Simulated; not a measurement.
# Y3Ni: the cost of one run

Computed with an electronic-structure code (DFT PBE, scalar-relativistic, plane waves, PAW, unless a step's input says otherwise).

1 further run of the same task is left out (it didn't finish).

**1. The starting structure**

Symmetry: Pm-3m, No. 221, cubic system. The conventional cell has a = 4.933 Å, b = 4.933 Å, c = 4.933 Å, α = 90.00°, β = 90.00°, γ = 90.00°. Y (site symmetry 4/mmm) is surrounded by 2 Ni at 2.47 Å. Around Ni (site symmetry m-3m) lie 6 Y at 2.47 Å.

As a file:

```
CELL_PARAMETERS angstrom
4.93294 0.00000 0.00000
0.00000 4.93294 0.00000
0.00000 0.00000 4.93294
ATOMIC_POSITIONS crystal
Y 0.50000 0.00000 0.00000
Y 0.00000 0.50000 0.00000
Y 0.00000 0.00000 0.50000
Ni 0.00000 0.00000 0.00000
```

This is candidate A: ReO3 type (Pm-3m, No. 221).

(A quick probe on a coarse mesh, which set the mesh and smearing, is not shown.)

**3. Coarse relaxation (candidate A)**

The input, input.yaml:

```yaml
crystal:
  lattice:
    - [4.9329431893, 0.0, 0.0]
    - [0.0, 4.9329431893, 0.0]
    - [0.0, 0.0, 4.9329431893]
  atoms:
    - { symbol: "Y", position: [0.5, 0.0, 0.0] }
    - { symbol: "Y", position: [0.0, 0.5, 0.0] }
    - { symbol: "Y", position: [0.0, 0.0, 0.5] }
    - { symbol: Ni, position: [0.0, 0.0, 0.0] }
basis:
  ecutwfc: 420
kpoints:
  mp_grid: { grid: [4, 4, 4] }
hamiltonian:
  xc: pbe
scf:
  occupations: { method: gaussian, width: 0.1 }
  lower_state_search: "off"
output:
  forces: true
  stress: true
  eigenvalues: true
relax:
  adjacent_minimum: "off"
  f_tol: 0.04
  max_steps: 70
  cell: { stress_tol: 0.4 }
```

Started as:

```console
> dft run input.yaml --threads 1 --pin off --max-ram 2560MiB --backend cpu --events-out ev --progress --plain --runs-dir out
```

What time and memory should one allow on 1 thread of Intel Xeon 6975P-C (Granite Rapids), shared host?

About 8 s, with a peak of 0.42 GiB.
